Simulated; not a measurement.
# TaAl3: a trial structure relaxed, part 3 of 4

The task: take a trial cell of TaAl3 to zero force and stress, then test the end with a random kick.

DFT PBE, scalar-relativistic, plane waves, PAW. Earlier steps stand in the parts before.

## 7. Random kick, then relaxation

Atoms are moved at random (σ = 0.15 Å a coordinate) and the cell is strained at random (σ = 1.5 % a component).

input.yaml

```yaml
crystal:
  lattice:
    - [-0.0489869617, 5.1101603853, 5.2006472]
    - [5.3814006911, -0.0956354656, 5.247295704]
    - [5.3410572384, 5.1164654365, -0.0552920129]
  atoms:
    - { symbol: Ta, position: [0.0103705876, -0.0423099352, 0.0741762986] }
    - { symbol: Ta, position: [0.2744884263, 0.2409121845, 0.2198919624] }
    - { symbol: Al, position: [0.63997585, 0.6280299481, 0.6212276311] }
    - { symbol: Al, position: [0.5626596825, 0.663132575, 0.1655650844] }
    - { symbol: Al, position: [0.6199862298, 0.1465593031, 0.6160624229] }
    - { symbol: Al, position: [0.099253287, 0.6368874507, 0.613058637] }
    - { symbol: Al, position: [0.5327421808, 0.4760615239, 0.4507566774] }
    - { symbol: Al, position: [0.7605237559, 0.7507269499, 0.7392612862] }
basis:
  ecutwfc: 420
kpoints:
  mp_grid: { grid: [4, 4, 4] }
hamiltonian:
  xc: pbe
scf:
  occupations: { method: gaussian, width: 0.2 }
  lower_state_search: "off"
output:
  forces: true
  stress: true
  eigenvalues: true
relax:
  adjacent_minimum: "off"
  f_tol: 0.025
  max_steps: 60
  cell: { stress_tol: 0.25 }
```

Run with:

```
$ dft run input.yaml --threads 1 --pin off --max-ram 2560MiB --backend cpu --events-out ev --progress --plain --runs-dir out
```

The program printed:

```text
Warning: RAYON_NUM_THREADS=1 ignored (pool sized by the plan → 1); use --threads N
Engine: dft, x86_64-unknown-linux-gnu
Pseudopotentials: kind: paw
Pseudopotential: Ta, paw, valence charge 13, recommended cutoff 420 eV (normal), Ta.paw
Pseudopotential: Al, paw, valence charge 3, recommended cutoff 420 eV (normal), Al.paw
Functional definition: PBE
  parameter kappa = 0.804
  parameter beta = 0.06672455060314922
  exchange = pbe_x(kappa = kappa, mu = beta*pi^2/3)
  correlation = pbe_c(beta = beta)
Crystal: 8 atoms, lattice volume = 291.903 Å³
Basis set: ecut = 420 eV, 5725 PW (Γ), exchange–correlation on 100×108×100 points (8 copies of the dense FFT grid, shifted against one another)
Bands: 30, of which v1, the nominal top of the filled ones, is band 22 counted from 1 (21 counted from 0)
Symmetry: 1 space group operations
Space group: P1 (ITA 1), of the structure as read, at distance tolerance 6.6e-5 Å
k-points: 36 of 64 (time reversal used)
Non-local potential: Ta, projectors of the file, l = 0: 3, l = 1: 2, l = 2: 2, l = 3: 1
Non-local potential: Al, projectors of the file, l = 0: 2, l = 1: 2, l = 2: 1
PAW form: soft (Blöchl's): semilocal exchange-correlation on the pseudo side does not see the compensation charge
PAW one-centre angular grid: Ta, 590 points (default); XC on 64 Gauss nodes
PAW one-centre angular grid: Al, 110 points (default); XC on 64 Gauss nodes
Initial density: superposition of atomic densities (neutral atoms: chi_scale 0, normalization atom), corrected by the library's trained network
Initial wavefunctions: pseudopotential atomic-orbital guess
Functional: x = pbe(κ = 0.804, μ = 0.2195149727645171), c = pbe(β = 0.06672455060314922)
SCF iter   1: F=—  HF=-23063.592716 eV  |F-HF|=—  |Δ(HF+E_count)|=         —  Δρ=6.82e-3  dr2=4.16e-1  ethr=1.77e-3  ⟨swp⟩=6.7  Hψ=5055  notcnv=0
preconditioner: auto → Kerker (q_TF=auto, 1.990 Å⁻¹)  [metal: Δε(μ)=0.008 eV  Ē_g=3.052 eV  σ=0.200 eV  W_gap=0.02  n_scr=42 (ndim 8)  ℏωp=11.5 eV  f_vac=0.000  D(μ)=19.61/eV (n_scr^D=190)]
SCF iter   2: F=—  HF=-23063.563720 eV  |F-HF|=—  |Δ(HF+E_count)|=   2.90e-2  Δρ=2.73e-3  dr2=4.82e-2  ethr=9.44e-4  ⟨swp⟩=1.0  Hψ=1368  notcnv=0
SCF iter   3: F=—  HF=-23063.559079 eV  |F-HF|=—  |Δ(HF+E_count)|=   4.64e-3  Δρ=8.64e-4  dr2=3.74e-3  ethr=1.10e-4  ⟨swp⟩=2.2  Hψ=1305  notcnv=0
SCF iter   4: F=—  HF=-23063.558992 eV  |F-HF|=—  |Δ(HF+E_count)|=   8.70e-5  Δρ=4.75e-4  dr2=6.63e-4  ethr=8.50e-6  ⟨swp⟩=2.2  Hψ=1601  notcnv=0
SCF iter   5: F=—  HF=-23063.558950 eV  |F-HF|=—  |Δ(HF+E_count)|=   4.17e-5  Δρ=1.13e-4  dr2=8.11e-5  ethr=1.51e-6  ⟨swp⟩=2.1  Hψ=1799  notcnv=0
SCF iter   6: F=—  HF=-23063.558925 eV  |F-HF|=—  |Δ(HF+E_count)|=   2.55e-5  Δρ=4.96e-5  dr2=1.25e-5  ethr=1.84e-7  ⟨swp⟩=2.2  Hψ=1486  notcnv=0
SCF iter   7: F=—  HF=-23063.558926 eV  |F-HF|=—  |Δ(HF+E_count)|=   8.64e-7  Δρ=2.70e-5  dr2=3.63e-6  ethr=2.85e-8  ⟨swp⟩=2.4  Hψ=1532  notcnv=0
SCF iter   8: F=—  HF=-23063.558926 eV  |F-HF|=—  |Δ(HF+E_count)|=   2.93e-8  Δρ=1.03e-5  dr2=7.17e-7  ethr=8.25e-9  ⟨swp⟩=2.1  Hψ=1265  notcnv=0
SCF iter   9: F=-23063.558926 eV  HF=-23063.558926 eV  |F-HF|=1.47e-8  |Δ(HF+E_count)|=   2.92e-8  Δρ=3.78e-6  dr2=7.44e-8  ethr=2.27e-10  ⟨swp⟩=4.9  Hψ=4521  notcnv=0
SCF 1 converged in 9 iterations: F = -23063.558926 eV  dr2 = 7.44e-8
relax step   1: F+E_penalty+E_count = -23063.55892576 eV  Δ(F+E_penalty+E_count) = +0.000e0 eV  max|allowed force component| = 1.061e1 eV/Å  Δτ_max = 0.0000 Å  P = +3.982 GPa  Ω = 291.903 Å³  (9 SCF iters, dr2 threshold 1.00e-7 eV, accepted)
[... from here on, the SCF cycles and remarks between the steps are left out, and one step in 2 is shown ...]
relax step   2: F+E_penalty+E_count = -23067.61752420 eV  Δ(F+E_penalty+E_count) = -4.059e0 eV  max|allowed force component| = 4.346e0 eV/Å  Δτ_max = 0.1946 Å  P = +0.723 GPa  Ω = 290.617 Å³  energy of the carried Pulay correction = +1.890e-4 eV  (8 SCF iters, dr2 threshold 8.00e-7 eV, accepted)
relax step   4: F+E_penalty+E_count = -23070.75410160 eV  Δ(F+E_penalty+E_count) = -1.504e0 eV  max|allowed force component| = 2.306e0 eV/Å  Δτ_max = 0.1966 Å  P = -1.168 GPa  Ω = 283.294 Å³  energy of the carried Pulay correction = +1.282e-3 eV  (9 SCF iters, dr2 threshold 8.00e-7 eV, accepted)
relax step   6: F+E_penalty+E_count = -23074.56114775 eV  Δ(F+E_penalty+E_count) = -1.970e0 eV  max|allowed force component| = 2.672e0 eV/Å  Δτ_max = 0.1967 Å  P = -0.730 GPa  Ω = 271.269 Å³  energy of the carried Pulay correction = +3.137e-3 eV  (9 SCF iters, dr2 threshold 8.00e-7 eV, accepted)
relax step   8: F+E_penalty+E_count = -23077.30440283 eV  Δ(F+E_penalty+E_count) = -1.136e0 eV  max|allowed force component| = 1.794e0 eV/Å  Δτ_max = 0.1992 Å  P = +1.285 GPa  Ω = 262.062 Å³  energy of the carried Pulay correction = +4.613e-3 eV  (8 SCF iters, dr2 threshold 8.00e-7 eV, accepted)
relax step  10: F+E_penalty+E_count = -23079.46788857 eV  Δ(F+E_penalty+E_count) = -1.217e0 eV  max|allowed force component| = 1.795e0 eV/Å  Δτ_max = 0.1900 Å  P = -2.114 GPa  Ω = 238.920 Å³  energy of the carried Pulay correction = +8.549e-3 eV  (7 SCF iters, dr2 threshold 8.00e-7 eV, accepted)
relax step  12: F+E_penalty+E_count = -23081.82482764 eV  Δ(F+E_penalty+E_count) = -1.070e0 eV  max|allowed force component| = 1.127e0 eV/Å  Δτ_max = 0.1984 Å  P = -2.750 GPa  Ω = 213.908 Å³  energy of the carried Pulay correction = +1.321e-2 eV  (7 SCF iters, dr2 threshold 8.00e-7 eV, accepted)
relax step  14: F+E_penalty+E_count = -23083.46999927 eV  Δ(F+E_penalty+E_count) = -7.839e-1 eV  max|allowed force component| = 9.788e-1 eV/Å  Δτ_max = 0.1948 Å  P = -1.653 GPa  Ω = 193.252 Å³  energy of the carried Pulay correction = +1.742e-2 eV  (7 SCF iters, dr2 threshold 8.00e-7 eV, accepted)
relax step  16: F+E_penalty+E_count = -23084.61455261 eV  Δ(F+E_penalty+E_count) = -5.106e-1 eV  max|allowed force component| = 8.770e-1 eV/Å  Δτ_max = 0.1954 Å  P = +0.497 GPa  Ω = 173.532 Å³  energy of the carried Pulay correction = +2.179e-2 eV  (7 SCF iters, dr2 threshold 8.00e-7 eV, accepted)
relax step  18: F+E_penalty+E_count = -23085.31727139 eV  Δ(F+E_penalty+E_count) = -3.523e-1 eV  max|allowed force component| = 5.264e-1 eV/Å  Δτ_max = 0.1951 Å  P = -0.874 GPa  Ω = 168.689 Å³  energy of the carried Pulay correction = +2.291e-2 eV  (7 SCF iters, dr2 threshold 8.00e-7 eV, accepted)
relax step  20: F+E_penalty+E_count = -23086.21179430 eV  Δ(F+E_penalty+E_count) = -4.629e-1 eV  max|allowed force component| = 8.207e-1 eV/Å  Δτ_max = 0.1973 Å  P = -0.621 GPa  Ω = 161.268 Å³  energy of the carried Pulay correction = +2.469e-2 eV  (6 SCF iters, dr2 threshold 8.00e-7 eV, accepted)
relax step  22: F+E_penalty+E_count = -23087.09662011 eV  Δ(F+E_penalty+E_count) = -4.607e-1 eV  max|allowed force component| = 9.172e-1 eV/Å  Δτ_max = 0.1993 Å  P = +0.016 GPa  Ω = 153.202 Å³  energy of the carried Pulay correction = +2.668e-2 eV  (6 SCF iters, dr2 threshold 8.00e-7 eV, accepted)
relax step  24: F+E_penalty+E_count = -23088.10803024 eV  Δ(F+E_penalty+E_count) = -4.914e-1 eV  max|allowed force component| = 9.905e-1 eV/Å  Δτ_max = 0.1954 Å  P = -0.061 GPa  Ω = 148.376 Å³  energy of the carried Pulay correction = +2.790e-2 eV  (6 SCF iters, dr2 threshold 8.00e-7 eV, accepted)
relax step  26: F+E_penalty+E_count = -23088.90684798 eV  Δ(F+E_penalty+E_count) = -3.896e-1 eV  max|allowed force component| = 8.228e-1 eV/Å  Δτ_max = 0.1949 Å  P = -0.340 GPa  Ω = 144.048 Å³  energy of the carried Pulay correction = +2.902e-2 eV  (6 SCF iters, dr2 threshold 8.00e-7 eV, accepted)
relax step  28: F+E_penalty+E_count = -23089.56241135 eV  Δ(F+E_penalty+E_count) = -2.910e-1 eV  max|allowed force component| = 5.896e-1 eV/Å  Δτ_max = 0.1937 Å  P = -0.253 GPa  Ω = 139.562 Å³  energy of the carried Pulay correction = +3.020e-2 eV  (6 SCF iters, dr2 threshold 8.00e-7 eV, accepted)
relax step  30: F+E_penalty+E_count = -23090.01817441 eV  Δ(F+E_penalty+E_count) = -2.168e-1 eV  max|allowed force component| = 4.827e-1 eV/Å  Δτ_max = 0.2000 Å  P = -0.357 GPa  Ω = 135.586 Å³  energy of the carried Pulay correction = +3.127e-2 eV  (6 SCF iters, dr2 threshold 8.00e-7 eV, accepted)
relax step  32: F+E_penalty+E_count = -23090.50293175 eV  Δ(F+E_penalty+E_count) = -2.517e-1 eV  max|allowed force component| = 3.275e-1 eV/Å  Δτ_max = 0.1988 Å  P = -0.547 GPa  Ω = 132.579 Å³  energy of the carried Pulay correction = +3.209e-2 eV  (6 SCF iters, dr2 threshold 8.00e-7 eV, accepted)
relax step  34: F+E_penalty+E_count = -23091.06597870 eV  Δ(F+E_penalty+E_count) = -2.624e-1 eV  max|allowed force component| = 1.526e-1 eV/Å  Δτ_max = 0.1236 Å  P = -0.334 GPa  Ω = 130.320 Å³  energy of the carried Pulay correction = +3.271e-2 eV  (6 SCF iters, dr2 threshold 8.00e-7 eV, accepted)
relax step  36: F+E_penalty+E_count = -23091.16262436 eV  Δ(F+E_penalty+E_count) = -7.663e-2 eV  max|allowed force component| = 3.410e-1 eV/Å  Δτ_max = 0.0838 Å  P = -2.048 GPa  Ω = 132.844 Å³  energy of the carried Pulay correction = +3.201e-2 eV  (6 SCF iters, dr2 threshold 8.00e-7 eV, accepted)
relax step  38: F+E_penalty+E_count = -23091.24076746 eV  Δ(F+E_penalty+E_count) = -6.896e-3 eV  max|allowed force component| = 6.492e-3 eV/Å  Δτ_max = 0.0175 Å  P = +0.001 GPa  Ω = 130.677 Å³  energy of the carried Pulay correction = +3.261e-2 eV  (6 SCF iters, dr2 threshold 8.00e-7 eV, accepted)
relax step  39: F+E_penalty+E_count = -23091.23604437 eV  Δ(F+E_penalty+E_count) = +4.723e-3 eV  max|allowed force component| = 6.481e-3 eV/Å  Δτ_max = 0.0000 Å  P = -0.034 GPa  Ω = 130.677 Å³  stress off target by 1.07e-1 GPa  SCF on the basis re-selected at this cell (its energy is not comparable with the rows above)  (6 SCF iters)
[... 1 line left out ...]
SCF converged after 6 iterations
Free energy (F): -23091.236044 eV
Harris-Foulkes:  -23091.236044 eV  (|F-HF|=0.00e0)
Internal energy: -23091.193480 eV  (E = F + TS)
E sigma→0 (E₀):  -23091.214762 eV
Entropy (-TS):   -0.042564 eV (-5.320 meV/atom)
Fermi energy:    11.086129 eV
--- Per-component energies (eV) ---
  E_band       = -293.708448
  E_kinetic    = 872.811642
  E_local      = -2039.640316  (includes V_loc(G=0)·N_el)
  E_nonlocal   = 92.000747
  E_hartree    = 807.312738
  E_xc         = -677.114593
  E_vxc        = -584.196731  (∫ρ·V_xc dr)
  E_paw        = -19598.512916  (= ΣΔE_a)
  E_vpaw       = -249.309540  (= ΣTr[D̂ρ^β])
  E_aug_tail   = 0.000291  (compensation charges beyond the density's cutoff)
  E_ewald      = -2548.051074
  E_smearing   = -0.042564  (= −TS)
  E_closure    = 0.000000  (closes the sum)
  Σ components = -23091.236044   (vs F -23091.236044, Δ=0.00e0)
--- Forces (eV/Å), atoms counted from 1 ---
  atom   1  Ta     0.00549607     0.00010863    -0.00412367
  atom   2  Ta     0.00045027     0.00004291     0.00256466
  atom   3  Al     0.00040088    -0.00029475    -0.00187253
  atom   4  Al    -0.00571127     0.00328675     0.00094848
  atom   5  Al    -0.00064442     0.00015668    -0.00099001
  atom   6  Al     0.00037123    -0.00051710    -0.00036111
  atom   7  Al     0.00012522    -0.00071810     0.00648113
  atom   8  Al    -0.00048760    -0.00206527    -0.00264671
  max |Σ_I F_I| component: 3.78e-7 eV/Å
--- Stress (GPa, compression-positive) ---
       -0.014486      -0.025785       0.027003
       -0.025785      -0.081423      -0.047990
        0.027003      -0.047990      -0.007407
  P = ⅓ Tr σ = -0.0344 GPa (-0.344 kbar)
--- Band table (eV; the first three rows and the last of 36) ---
[... 4 lines left out ...]
--- Relaxed structure (38 steps of the walk, 38 accepted, 1 SCFs on fresh bases) ---
  F+E_penalty+E_count = -23091.23604437 eV   max|allowed force component| = 6.481e-3 eV/Å   (the final SCF, on the basis selected at the relaxed cell)
  cell:  # Å, volume = 130.6769 Å³
    - [0.003670419687383797, 3.8310898895011603, 3.8322054349314163]
    - [3.892077726473696, -0.991651191650777, 4.810985207263246]
    - [3.097092942196377, 3.9902207733273714, -0.15951829573539816]
  atoms:
    - { symbol: Ta, position: [-0.0026593099168116183, -0.057356158950997424, 0.06235017737695231] }
    - { symbol: Ta, position: [0.25279551658692984, 0.4322954300748777, 0.06247404202031959] }
    - { symbol: Al, position: [0.6251223480980059, 0.6874937560813279, 0.5624380337698718] }
    - { symbol: Al, position: [0.49704490473976687, 0.9428048191225623, 0.06268244009066326] }
    - { symbol: Al, position: [0.8749209012399108, 0.18752901241885012, 0.562497673058209] }
    - { symbol: Al, position: [0.12508264124357682, 0.6874646855381132, 0.5624587144438034] }
    - { symbol: Al, position: [0.37493825448175766, 0.18737055539431297, 0.5625527266242922] }
    - { symbol: Al, position: [0.7527547434268635, 0.43239790032095243, 1.062546192615889] }
```

It took 8.2 min on 1 thread of Intel Xeon 6975P-C (Granite Rapids), shared host; peak memory 0.87 GiB.

The steps of the relaxation:

```
step  energy from step 1 (eV/cell)  largest force component (eV/Å)  pressure (GPa)  volume (Å³)
   1                        0.0000                         10.6129            3.98       291.90
   2                       -4.0586                          4.3459            0.72       290.62
   3                       -5.6912                          2.7732           -0.37       287.03
   4                       -7.1952                          2.3063           -1.17       283.29
   5                       -9.0321                          2.1524           -1.56       278.08
   6                      -11.0022                          2.6716           -0.73       271.27
   7                      -12.6092                          2.3503            0.22       266.60
   8                      -13.7455                          1.7941            1.29       262.06
   9                      -14.6919                          1.7336           -0.21       251.49
  10                      -15.9090                          1.7952           -2.11       238.92
  11                      -17.1963                          1.6321           -2.63       224.95
  12                      -18.2659                          1.1273           -2.75       213.91
  13                      -19.1272                          0.7661           -2.51       204.01
  14                      -19.9111                          0.9788           -1.65       193.25
  15                      -20.5451                          1.5605            0.21       180.55
  16                      -21.0556                          0.8770            0.50       173.53
  17                      -21.4061                          0.4208            0.51       169.49
  18                      -21.7583                          0.5264           -0.87       168.69
  19                      -22.1899                          0.7290           -0.73       164.93
  20                      -22.6529                          0.8207           -0.62       161.27
  21                      -23.0770                          0.8292           -0.01       156.74
  22                      -23.5377                          0.9172            0.02       153.20
  23                      -24.0577                          1.1988            0.27       150.04
  24                      -24.5491                          0.9905           -0.06       148.38
  25                      -24.9584                          0.8238           -0.52       146.72
  26                      -25.3479                          0.8228           -0.34       144.05
  27                      -25.7125                          0.7823           -0.34       141.64
  28                      -26.0035                          0.5896           -0.25       139.56
  29                      -26.2424                          0.4248           -0.36       137.74
  30                      -26.4592                          0.4827           -0.36       135.59
  31                      -26.6923                          0.4464            0.20       133.24
  32                      -26.9440                          0.3275           -0.55       132.58
  33                      -27.2447                          0.1925            0.57       129.93
  34                      -27.5071                          0.1526           -0.33       130.32
  35                      -27.5271                          0.6108            1.26       129.44
  36                      -27.6037                          0.3410           -2.05       132.84
  37                      -27.6749                          0.1064            0.25       130.42
  38                      -27.6818                          0.0065            0.00       130.68
  39                      -27.6771                          0.0065           -0.03       130.68
```

Step 1 is the start. Step 39 repeats the geometry before it on a plane-wave basis chosen anew for that cell, so its energy need not be comparable with the rows above.

|  | before | after | change |
| --- | --- | --- | --- |
| a (Å) | 7.291 | 5.419 | -25.7 % |
| b (Å) | 7.517 | 6.267 | -16.6 % |
| c (Å) | 7.396 | 5.054 | -31.7 % |
| α (°) | 59.80 | 76.62 | +28.1 % |
| β (°) | 61.66 | 57.57 | -6.6 % |
| γ (°) | 61.04 | 64.44 | +5.6 % |
| volume (Å³/atom) | 36.49 | 16.33 | -55.2 % |
| shortest distance (Å) | 1.831 | 2.709 | +48.0 % |
| space group (0.01 Å) | P1 | Fmmm | changed |

Change from the reference: -3036.6 meV/atom, -57.6 % in volume. At a tolerance of 0.1 Å, which suits this loose relaxation, its space group is Fmmm. The end is relaxed again on a finer mesh, to see whether the gain is real. In a metal a coarse mesh leaves noise of tens of meV/atom between unlike cells.

## 8. The kicked end on a coarse mesh

The end of the kicked run is made exact in the group found at a tolerance of 0.05 Å and reduced to its primitive cell.

input.yaml

```yaml
crystal:
  lattice:
    - [0.0, 4.2653373623, 5.6538589338]
    - [2.7093846953, 0.0, 5.6538589338]
    - [2.7093846953, 4.2653373623, 0.0]
  atoms:
    - { symbol: Ta, position: [0.3724128973, 0.3724128973, 0.6275871027] }
    - { symbol: Ta, position: [0.6275871027, 0.6275871027, 0.3724128973] }
    - { symbol: Al, position: [0.0, 0.0, 0.5] }
    - { symbol: Al, position: [0.8723324082, 0.8723324082, 0.1276675918] }
    - { symbol: Al, position: [0.25, 0.25, 0.25] }
    - { symbol: Al, position: [0.5, 0.5, 0.0] }
    - { symbol: Al, position: [0.75, 0.75, 0.75] }
    - { symbol: Al, position: [0.1276675918, 0.1276675918, 0.8723324082] }
basis:
  ecutwfc: 420
kpoints:
  mp_grid: { grid: [4, 4, 4] }
hamiltonian:
  xc: pbe
scf:
  occupations: { method: gaussian, width: 0.1 }
  lower_state_search: "off"
output:
  forces: true
  stress: true
  eigenvalues: true
```

Run with:

```
$ dft run input.yaml --threads 1 --pin off --max-ram 2560MiB --backend cpu --events-out ev --progress --plain --runs-dir out
```

The program printed, cut to the lines that bear on the results:

```text
Warning: RAYON_NUM_THREADS=1 ignored (pool sized by the plan → 1); use --threads N
[...]
Pseudopotentials: kind: paw
Pseudopotential: Ta, paw, valence charge 13, recommended cutoff 420 eV (normal), Ta.paw
Pseudopotential: Al, paw, valence charge 3, recommended cutoff 420 eV (normal), Al.paw
Functional definition: PBE
[...]
Crystal: 8 atoms, lattice volume = 130.677 Å³
[...]
  atom   5  Al     0.00000000     0.00000000     0.00000000
  atom   6  Al     0.00000000     0.00000000     0.00000000
  atom   7  Al     0.00000000     0.00000000     0.00000000
  atom   8  Al     0.00000000     0.00000000    -0.00966339
[...]
--- Stress (GPa, compression-positive) ---
       -0.115341       0.000000       0.000000
        0.000000      -0.101139       0.000000
        0.000000       0.000000       0.142474
  P = ⅓ Tr σ = -0.0247 GPa (-0.247 kbar)
--- Band table (eV; the first three rows and the last of 18) ---
[...]
```

It took 2 s on 1 thread of Intel Xeon 6975P-C (Granite Rapids), shared host; peak memory 0.54 GiB.

Read-out: pressure 0.0 GPa, largest force 0.01 eV/Å, gap on this mesh none (metal). The coarse relaxation is skipped.

(Part 3 of 4 ends here.)
